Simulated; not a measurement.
# Spin polarisation of the 5f shell in Fm

How much does Fm gain by aligning the spins in its 5f shell? The moment is raised step by step from zero.

Method: scalar-relativistic Kohn-Sham, r2SCAN, spin-polarised, spherical densities, finite nucleus. Code: a radial shooting solver on a logarithmic mesh, Libxc functionals.

### Step 1. The atom as given

```
element            : fermium (Z = 100)
charge             : 0
electrons          : 100
configuration      : [Rn] 5f(up 6, down 6) 7s2
nuclear rms radius : 5.8852 fm
```

In the logs a row gives level, spin channel, occupation and eigenvalue; Etot, Ekin, Encl (electron-nucleus), Eh (Hartree) and Exc are energies, all in hartree; err is the last residual, it the number of iterations.

A shell typed twice in an input gives spin up, then spin down.

### Step 2. No moment

Settings of this run:

```text
Z 100
configuration [Rn] 5f6 5f6 7s2
relativity scalar-relativistic
functional r2scan,r2scan
spin polarised
nucleus finite rms 5.8852 fm
c 137.035999084
```

What it wrote:

```text
1s      1   1.0000       -5244.53321079
2s      1   1.0000       -1014.87160739
2p      1   3.0000        -815.66890052
3s      1   1.0000        -263.47279357
3p      1   3.0000        -209.06347023
3d      1   5.0000        -167.68788828
4s      1   1.0000         -70.55850002
4p      1   3.0000         -52.80189073
4d      1   5.0000         -36.95491773
4f      1   7.0000         -20.95381744
5s      1   1.0000         -16.21290292
5p      1   3.0000         -10.55529129
5d      1   5.0000          -5.12092373
5f      1   6.0000          -0.18858606
6s      1   1.0000          -2.25079024
6p      1   3.0000          -0.95006545
7s      1   1.0000          -0.15175026
1s      2   1.0000       -5244.53321079
2s      2   1.0000       -1014.87160739
2p      2   3.0000        -815.66890052
3s      2   1.0000        -263.47279357
3p      2   3.0000        -209.06347023
3d      2   5.0000        -167.68788828
4s      2   1.0000         -70.55850002
4p      2   3.0000         -52.80189073
4d      2   5.0000         -36.95491773
4f      2   7.0000         -20.95381744
5s      2   1.0000         -16.21290292
5p      2   3.0000         -10.55529129
5d      2   5.0000          -5.12092373
5f      2   6.0000          -0.18858606
6s      2   1.0000          -2.25079024
6p      2   3.0000          -0.95006545
7s      2   1.0000          -0.15175026
Etot -34696.88378422135
Ekin 42396.36864424623
Encl -89308.86375080397
Eh 12766.136598250907
Exc -550.5252759145166
err 6.070283232376245e-06
it 12
```

7s is the highest filled level (-4.129 eV).

Sizes of the orbitals, from the radial functions (bohr):

```csv
level,occupation,energy (eV),<r>,outermost maximum (interpolated),90 % within,nodes
4f,14,-570.18,0.3047,0.250,0.467,0
5s,2,-441.18,0.5688,0.544,0.801,4
5p,6,-287.22,0.6444,0.609,0.914,3
5d,10,-139.35,0.7439,0.678,1.08,2
6s,2,-61.247,1.258,1.14,1.79,5
6p,6,-25.853,1.606,1.40,2.34,4
5f,12,-5.132,1.119,0.823,1.81,1
7s,2,-4.129,3.907,3.28,5.80,6
```

The radial density on a logarithmic grid:

```csv
r (bohr),4πr²ρ (e/bohr)
0.000587,18.02
0.000957,32.91
0.00155,56.53
0.00250,89.82
0.00407,127.0
0.00658,148.4
0.0107,138.7
0.0173,131.7
0.0282,182.0
0.0456,191.1
0.0737,163.8
0.120,189.5
0.194,127.7
0.316,122.9
0.511,51.99
0.832,36.59
1.34,14.88
2.17,3.555
3.54,0.8042
5.72,0.1949
```

### Step 3. moment 0.5 in 5f

Changes since step 2:

```diff
@@ -1,3 +1,3 @@
 Z 100
-configuration [Rn] 5f6 5f6 7s2
+configuration [Rn] 5f6.25 5f5.75 7s2
 relativity scalar-relativistic
```

What it wrote:

```text
1s      1   1.0000       -5244.53308565
2s      1   1.0000       -1014.87148261
2p      1   3.0000        -815.66879552
3s      1   1.0000        -263.47456198
3p      1   3.0000        -209.06537499
3d      1   5.0000        -167.68931885
4s      1   1.0000         -70.55922600
4p      1   3.0000         -52.80225816
4d      1   5.0000         -36.95544748
4f      1   7.0000         -20.95521774
5s      1   1.0000         -16.21774631
5p      1   3.0000         -10.56201664
5d      1   5.0000          -5.12882692
5f      1   6.2500          -0.19563771
6s      1   1.0000          -2.25664637
6p      1   3.0000          -0.95365894
7s      1   1.0000          -0.15212212
1s      2   1.0000       -5244.53309245
2s      2   1.0000       -1014.87147746
2p      2   3.0000        -815.66875115
3s      2   1.0000        -263.47075982
3p      2   3.0000        -209.06130047
3d      2   5.0000        -167.68619238
4s      2   1.0000         -70.55752098
4p      2   3.0000         -52.80127346
4d      2   5.0000         -36.95413875
4f      2   7.0000         -20.95216426
5s      2   1.0000         -16.20779963
5p      2   3.0000         -10.54829930
5d      2   5.0000          -5.11276119
5f      2   5.7500          -0.18135178
6s      2   1.0000          -2.24478691
6p      2   3.0000          -0.94639894
7s      2   1.0000          -0.15137667
Etot -34696.885570199374
Ekin 42396.37044695405
Encl -89308.87582995764
Eh 12766.147204034167
Exc -550.5273912299543
err 7.5237339486844115e-06
it 12
```

Energy against step 2 (no moment): -0.049 eV. The top filled level is 7s down, -4.119 eV.

### Step 4. moment 1 in 5f

Settings of this run:

```text
Z 100
configuration [Rn] 5f6.5 5f5.5 7s2
relativity scalar-relativistic
functional r2scan,r2scan
spin polarised
nucleus finite rms 5.8852 fm
c 137.035999084
```

What it wrote:

```text
1s      1   1.0000       -5244.53271759
2s      1   1.0000       -1014.87110318
2p      1   3.0000        -815.66843617
3s      1   1.0000        -263.47606368
3p      1   3.0000        -209.06701329
3d      1   5.0000        -167.69048297
4s      1   1.0000         -70.55969792
4p      1   3.0000         -52.80237501
4d      1   5.0000         -36.95572731
4f      1   7.0000         -20.95636403
5s      1   1.0000         -16.22232719
5p      1   3.0000         -10.56847157
5d      1   5.0000          -5.13646752
5f      1   6.5000          -0.20250596
6s      1   1.0000          -2.26235737
6p      1   3.0000          -0.95718104
7s      1   1.0000          -0.15249399
1s      2   1.0000       -5244.53273112
2s      2   1.0000       -1014.87109292
2p      2   3.0000        -815.66834746
3s      2   1.0000        -263.46846068
3p      2   3.0000        -209.05886568
3d      2   5.0000        -167.68423114
4s      2   1.0000         -70.55628817
4p      2   3.0000         -52.80040544
4d      2   5.0000         -36.95310965
4f      2   7.0000         -20.95025753
5s      2   1.0000         -16.20243711
5p      2   3.0000         -10.54104229
5d      2   5.0000          -5.10434017
5f      2   5.5000          -0.17393349
6s      2   1.0000          -2.23863244
6p      2   3.0000          -0.94265704
7s      2   1.0000          -0.15100087
Etot -34696.89092842509
Ekin 42396.375706524894
Encl -89308.91134976901
Eh 12766.178441007523
Exc -550.5337261884913
err 6.1324484934894465e-06
it 13
```

E − E(step 2, no moment) = -0.194 eV. Highest occupied level: 7s down at -4.109 eV.

### Step 5. moment 1.5 in 5f

Settings of this run:

```text
Z 100
configuration [Rn] 5f6.75 5f5.25 7s2
relativity scalar-relativistic
functional r2scan,r2scan
spin polarised
nucleus finite rms 5.8852 fm
c 137.035999084
```

What it wrote:

```text
1s      1   1.0000       -5244.53209690
2s      1   1.0000       -1014.87045826
2p      1   3.0000        -815.66781172
3s      1   1.0000        -263.47728883
3p      1   3.0000        -209.06837536
3d      1   5.0000        -167.69137047
4s      1   1.0000         -70.55990647
4p      1   3.0000         -52.80223207
4d      1   5.0000         -36.95574790
4f      1   7.0000         -20.95724700
5s      1   1.0000         -16.22663513
5p      1   3.0000         -10.57464514
5d      1   5.0000          -5.14383550
5f      1   6.7500          -0.20918342
6s      1   1.0000          -2.26791874
6p      1   3.0000          -0.96062609
7s      1   1.0000          -0.15286164
1s      2   1.0000       -5244.53211704
2s      2   1.0000       -1014.87044299
2p      2   3.0000        -815.66767876
3s      2   1.0000        -263.46588777
3p      2   3.0000        -209.05615763
3d      2   5.0000        -167.68199561
4s      2   1.0000         -70.55479268
4p      2   3.0000         -52.79927729
4d      2   5.0000         -36.95182092
4f      2   7.0000         -20.94808853
5s      2   1.0000         -16.19680866
5p      2   3.0000         -10.53351530
5d      2   5.0000          -5.09565548
5f      2   5.2500          -0.16632361
6s      2   1.0000          -2.23231685
6p      2   3.0000          -0.93882975
7s      2   1.0000          -0.15061620
Etot -34696.8998589511
Ekin 42396.38445083984
Encl -89308.97111788107
Eh 12766.23109893097
Exc -550.5442908408475
err 4.804723104842782e-06
it 14
```

Energy against step 2 (no moment): -0.437 eV. 7s down is the highest filled level (-4.098 eV).

### Step 6. moment 2 in 5f

Settings of this run:

```text
Z 100
configuration [Rn] 5f7 5f5 7s2
relativity scalar-relativistic
functional r2scan,r2scan
spin polarised
nucleus finite rms 5.8852 fm
c 137.035999084
```

What it wrote:

```text
1s      1   1.0000       -5244.53123134
2s      1   1.0000       -1014.86956315
2p      1   3.0000        -815.66693743
3s      1   1.0000        -263.47825227
3p      1   3.0000        -209.06947578
3d      1   5.0000        -167.69199712
4s      1   1.0000         -70.55986536
4p      1   3.0000         -52.80184338
4d      1   5.0000         -36.95552349
4f      1   7.0000         -20.95788039
5s      1   1.0000         -16.23068361
5p      1   3.0000         -10.58054965
5d      1   5.0000          -5.15094288
5f      1   7.0000          -0.21568241
6s      1   1.0000          -2.27334474
6p      1   3.0000          -0.96400758
7s      1   1.0000          -0.15323159
1s      2   1.0000       -5244.53125785
2s      2   1.0000       -1014.86954309
2p      2   3.0000        -815.66676036
3s      2   1.0000        -263.46305691
3p      2   3.0000        -209.05319195
3d      2   5.0000        -167.67950239
4s      2   1.0000         -70.55304841
4p      2   3.0000         -52.79790285
4d      2   5.0000         -36.95028657
4f      2   7.0000         -20.94567125
5s      2   1.0000         -16.19093020
5p      2   3.0000         -10.52573471
5d      2   5.0000          -5.08672165
5f      2   5.0000          -0.15853291
6s      2   1.0000          -2.22584756
6p      2   3.0000          -0.93492740
7s      2   1.0000          -0.15023045
Etot -34696.912361257004
Ekin 42396.396966719476
Encl -89309.05555400047
Eh 12766.305318453546
Exc -550.559092429552
err 3.944951712848117e-06
it 21
```

Energy against step 2 (no moment): -0.778 eV. 7s down is the highest filled level (-4.088 eV).

### Step 7. What came out

```csv
moment (μB),E − E(0) (eV),ε(5f up) (eV),ε(5f down) (eV),splitting (eV)
0,0.000,-5.132,-5.132,0.000
0.5,-0.049,-5.324,-4.935,0.389
1,-0.194,-5.510,-4.733,0.777
1.5,-0.437,-5.692,-4.526,1.166
2,-0.778,-5.869,-4.314,1.555
```

What this shows: At a moment of 2 μB the energy has fallen by 0.78 eV and the 5f levels split by 1.56 eV, 0.778 eV per μB. The Stoner form E = −I m²/4 would give I = 0.778 eV. The energy falls at every step.

Run times: 5 timed runs behind this took 0.34 to 0.5 s of wall time each (median 0.36 s), on one thread (processor not recorded).
